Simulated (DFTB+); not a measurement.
**A workflow on C4H11NSi (SMILES C=C(C)C(N)[SiH3])**

Aim: energy and gradient (GFN2-xTB), then energy and forces (GFN2-xTB), then energy and forces (GFN2-xTB) of C4H11NSi. The setting varied is the electronic temperature. 

The results are computed with DFTB+ 25.1.

2 further runs of the same task are left out: 2 set aside as unsound or not needed.

### 1 The system as given

C4H11NSi: 17 atoms, total charge 0, spin state singlet. SMILES: `C=C(C)C(N)[SiH3]`. Geometry: a rough force-field guess. This is one conformer, not always the lowest.

Bond lengths: C1–C2 1.352 Å, C2–C3 1.477 Å, C2–C4 1.501 Å, C4–N5 1.428 Å, C4–Si6 1.935 Å, C1–H7 1.114 Å, C1–H8 1.029 Å, C3–H9 1.152 Å, C3–H10 1.102 Å, C3–H11 1.101 Å, C4–H12 1.136 Å, N5–H13 0.980 Å, N5–H14 0.976 Å, Si6–H15 1.463 Å, Si6–H16 1.480 Å, Si6–H17 1.503 Å. Some angles: C1–C2–C3 117.2°, C1–C2–C4 126.2°, C3–C2–C4 116.6°, C2–C4–N5 114.2°, C2–C4–Si6 116.4°, N5–C4–Si6 112.2°, C2–C1–H7 116.6°, C2–C1–H8 124.3°, C2–C3–H9 112.9°, C2–C3–H10 113.4°.

### 2 Energy and forces at GFN2-xTB (electronic temperature 10 K, filling Fermi) (run 1)

start.gen

```
17 C
C N Si H
   1  1     -0.421100     -1.839400     -1.041000
   2  1      0.102700     -0.761800     -0.415200
   3  1      1.454100     -0.908000      0.162500
   4  1     -0.535600      0.591200     -0.297200
   5  2      0.170600      1.633600     -0.971400
   6  3     -1.105800      1.120600      1.474800
   7  4     -1.431100     -1.712600     -1.492800
   8  4      0.069400     -2.736400     -1.160000
   9  4      1.480700     -0.706900      1.296400
  10  4      2.192200     -0.213400     -0.269300
  11  4      1.874900     -1.919300      0.049000
  12  4     -1.544700      0.530700     -0.815900
  13  4      1.018600      1.784700     -0.504700
  14  4      0.350300      1.357500     -1.890200
  15  4     -1.911700      2.341700      1.468800
  16  4     -1.909500      0.074500      2.146800
  17  4      0.126900      1.362800      2.299300
```

dftb_in.hsd

```
Geometry = GenFormat {
  <<< "start.gen"
}
Hamiltonian = xTB {
  Method = "GFN2-xTB"
  Filling = Fermi {
    Temperature [K] = 10
  }
}
Analysis {
  PrintForces = Yes
}
Options {
  WriteResultsTag = Yes
}
ParserOptions {
  ParserVersion = 14
}
```

Command:

```bash
dftb+ > output.log
```

The log of the run:

```text
|  DFTB+ development version (commit: a23bfb2)

Reading input file 'dftb_in.hsd'
Parser version: 14

--------------------------------------------------------------------------------

Processed input in HSD format written to 'dftb_pin.hsd'

[... 43 lines left out ...]
 iSCC Total electronic   Diff electronic      SCC error
[... 6 lines left out ...]
Total Energy:                      -18.7625614270 H         -510.5553 eV
Extrapolated to 0K:                -18.7625614270 H         -510.5553 eV
Total Mermin free energy:          -18.7625614270 H         -510.5553 eV
Force related energy:              -18.7625614270 H         -510.5553 eV

--------------------------------------------------------------------------------
--------------------------------------------------------------------------------
SCC                                    +       0.06 ( 82.9%)       0.29 ( 94.2%)
--------------------------------------------------------------------------------
Missing                                +       0.01 ( 17.1%)       0.02 (  5.8%)
Total                                  =       0.08 (100.0%)       0.31 (100.0%)
--------------------------------------------------------------------------------
```

detailed.out:

```text
Fermi distribution function

Calculation with static geometry

********************************************************************************
 iSCC Total electronic   Diff electronic      SCC error
   17   -0.19019224E+02   -0.26679868E-06    0.67284103E-05
********************************************************************************

 Total charge:    -0.00000000

[... 112 lines left out ...]
Band energy:                       -17.9801436032 H         -489.2646 eV
[... 7 lines left out ...]
Total Electronic energy:           -19.0192244236 H         -517.5394 eV
Repulsive energy:                    0.2686104383 H            7.3093 eV
Total energy:                      -18.7625614270 H         -510.5553 eV
[... 1 line left out ...]
Total Mermin free energy:          -18.7625614270 H         -510.5553 eV
Force related energy:              -18.7625614270 H         -510.5553 eV
[... 1 line left out ...]
Non-constrained calculation

SCC converged

Total Forces
    1     -0.034287504969      0.065325611552      0.004602363678
    2     -0.004817929555     -0.030128910242     -0.009442974190
    3      0.028354087504      0.002307833647      0.035690097019
[... 13 lines of this table left out ...]
   17     -0.008352752781     -0.001180410491     -0.005355110990

Maximal derivative component:        0.653256E-01 au

Dipole moment:    0.42268697   -0.19019953   -0.10777533 au
Dipole moment:    1.07436320   -0.48343903   -0.27393758 Debye
```

Wall time 0.43 s (1 thread of AMD EPYC (Zen 3), shared host).

### 3 Energy and forces at GFN2-xTB (filling Fermi) (run 2)

mol.gen

```
17 C
C N Si H
   1  1     -0.421100     -1.839400     -1.041000
   2  1      0.102700     -0.761800     -0.415200
   3  1      1.454100     -0.908000      0.162500
   4  1     -0.535600      0.591200     -0.297200
   5  2      0.170600      1.633600     -0.971400
   6  3     -1.105800      1.120600      1.474800
   7  4     -1.431100     -1.712600     -1.492800
   8  4      0.069400     -2.736400     -1.160000
   9  4      1.480700     -0.706900      1.296400
  10  4      2.192200     -0.213400     -0.269300
  11  4      1.874900     -1.919300      0.049000
  12  4     -1.544700      0.530700     -0.815900
  13  4      1.018600      1.784700     -0.504700
  14  4      0.350300      1.357500     -1.890200
  15  4     -1.911700      2.341700      1.468800
  16  4     -1.909500      0.074500      2.146800
  17  4      0.126900      1.362800      2.299300
```

dftb_in.hsd

```
Geometry = GenFormat {
  <<< "mol.gen"
}
Hamiltonian = xTB {
  Method = "GFN2-xTB"
  Charge = 0
  Filling = Fermi {
    Temperature [K] = 300
  }
}
Analysis {
  PrintForces = Yes
}
Options {
  WriteResultsTag = Yes
}
ParserOptions {
  ParserVersion = 14
}
```

Command:

```bash
dftb+ > output.log
```

The log of the run:

```text
|  DFTB+ development version (commit: a23bfb2)

Reading input file 'dftb_in.hsd'
Parser version: 14

--------------------------------------------------------------------------------

Processed input in HSD format written to 'dftb_pin.hsd'

[... 43 lines left out ...]
 iSCC Total electronic   Diff electronic      SCC error
[... 6 lines left out ...]
Total Energy:                      -18.7625614270 H         -510.5553 eV
Extrapolated to 0K:                -18.7625614270 H         -510.5553 eV
Total Mermin free energy:          -18.7625614270 H         -510.5553 eV
Force related energy:              -18.7625614270 H         -510.5553 eV

--------------------------------------------------------------------------------
--------------------------------------------------------------------------------
Pre-SCC initialisation                 +       0.00 (  5.0%)       0.01 (  2.7%)
SCC                                    +       0.08 ( 85.2%)       0.35 ( 93.1%)
Post-SCC processing                    +       0.01 (  6.7%)       0.01 (  2.7%)
--------------------------------------------------------------------------------
Missing                                +       0.00 (  3.0%)       0.01 (  1.6%)
Total                                  =       0.09 (100.0%)       0.38 (100.0%)
--------------------------------------------------------------------------------
```

detailed.out:

```text
Fermi distribution function

Calculation with static geometry

********************************************************************************
 iSCC Total electronic   Diff electronic      SCC error
   17   -0.19019224E+02   -0.26679868E-06    0.67284103E-05
********************************************************************************

 Total charge:    -0.00000000

[... 112 lines left out ...]
Band energy:                       -17.9801436032 H         -489.2646 eV
[... 7 lines left out ...]
Total Electronic energy:           -19.0192244236 H         -517.5394 eV
Repulsive energy:                    0.2686104383 H            7.3093 eV
Total energy:                      -18.7625614270 H         -510.5553 eV
[... 1 line left out ...]
Total Mermin free energy:          -18.7625614270 H         -510.5553 eV
Force related energy:              -18.7625614270 H         -510.5553 eV
[... 1 line left out ...]
Non-constrained calculation

SCC converged

Total Forces
    1     -0.034287504969      0.065325611552      0.004602363678
    2     -0.004817929555     -0.030128910242     -0.009442974190
    3      0.028354087504      0.002307833647      0.035690097019
[... 13 lines of this table left out ...]
   17     -0.008352752781     -0.001180410491     -0.005355110990

Maximal derivative component:        0.653256E-01 au

Dipole moment:    0.42268697   -0.19019953   -0.10777533 au
Dipole moment:    1.07436320   -0.48343903   -0.27393758 Debye
```

Wall time 0.62 s (1 thread of AMD EPYC (Zen 3), shared host).

### 4 Energy and forces at GFN2-xTB (electronic temperature 1000 K, filling Fermi) (run 3)

mol.gen is that of step 3.

dftb_in.hsd

```
Geometry = GenFormat {
  <<< "mol.gen"
}

Hamiltonian = xTB {
  Method = "GFN2-xTB"
  Filling = Fermi {
    Temperature [Kelvin] = 1000
  }
}

Analysis {
  PrintForces = Yes
}

Options {
  WriteResultsTag = Yes
}

InputVersion = 25.1
```

Command:

```bash
dftb+ > dftb.out
```

The log of the run:

```text
|  DFTB+ development version (commit: a23bfb2)

Reading input file 'dftb_in.hsd'
Parser version: 14

--------------------------------------------------------------------------------

Processed input in HSD format written to 'dftb_pin.hsd'

[... 43 lines left out ...]
 iSCC Total electronic   Diff electronic      SCC error
[... 6 lines left out ...]
Total Energy:                      -18.7625614270 H         -510.5553 eV
Extrapolated to 0K:                -18.7625614270 H         -510.5553 eV
Total Mermin free energy:          -18.7625614270 H         -510.5553 eV
Force related energy:              -18.7625614270 H         -510.5553 eV

--------------------------------------------------------------------------------
--------------------------------------------------------------------------------
Pre-SCC initialisation                 +       0.00 (  5.6%)       0.01 (  3.9%)
SCC                                    +       0.07 ( 83.8%)       0.25 ( 88.8%)
Post-SCC processing                    +       0.01 (  7.4%)       0.01 (  4.9%)
--------------------------------------------------------------------------------
Missing                                +       0.00 (  3.1%)       0.01 (  2.5%)
Total                                  =       0.08 (100.0%)       0.28 (100.0%)
--------------------------------------------------------------------------------
```

detailed.out:

```text
Fermi distribution function

Calculation with static geometry

********************************************************************************
 iSCC Total electronic   Diff electronic      SCC error
   17   -0.19019224E+02   -0.26679868E-06    0.67284100E-05
********************************************************************************

 Total charge:     0.00000000

[... 112 lines left out ...]
Band energy:                       -17.9801436032 H         -489.2646 eV
[... 7 lines left out ...]
Total Electronic energy:           -19.0192244236 H         -517.5394 eV
Repulsive energy:                    0.2686104383 H            7.3093 eV
Total energy:                      -18.7625614270 H         -510.5553 eV
[... 1 line left out ...]
Total Mermin free energy:          -18.7625614270 H         -510.5553 eV
Force related energy:              -18.7625614270 H         -510.5553 eV
[... 1 line left out ...]
Non-constrained calculation

SCC converged

Total Forces
    1     -0.034287504971      0.065325611549      0.004602363676
    2     -0.004817929553     -0.030128910238     -0.009442974188
    3      0.028354087504      0.002307833647      0.035690097019
[... 13 lines of this table left out ...]
   17     -0.008352752781     -0.001180410491     -0.005355110990

Maximal derivative component:        0.653256E-01 au

Dipole moment:    0.42268697   -0.19019953   -0.10777533 au
Dipole moment:    1.07436320   -0.48343903   -0.27393758 Debye
```

Wall time 0.54 s (1 thread of AMD EPYC (Zen 3), shared host).

### 5 Results

| quantity | value |
| --- | --- |
| run 1, GFN2-xTB: total energy | -18.76256 Eh |
| run 1, GFN2-xTB: dipole moment | 1.21 D |
| run 1, GFN2-xTB: largest force on an atom | 3.801 eV/Å |

**Reading.** Mulliken charges (run 1, GFN2-xTB) run from -0.35 on N5 to +0.45 on Si6. The largest force (run 3, GFN2-xTB) is 3.80 eV/Å: the shape isn't a stationary point for this species at this level. The largest force (run 2, GFN2-xTB) is 3.80 eV/Å: the shape isn't a stationary point for this species at this level. The largest force (run 1, GFN2-xTB) is 3.80 eV/Å: the shape isn't a stationary point for this species at this level. Mulliken charges (run 2, GFN2-xTB) run from -0.35 on N5 to +0.45 on Si6.
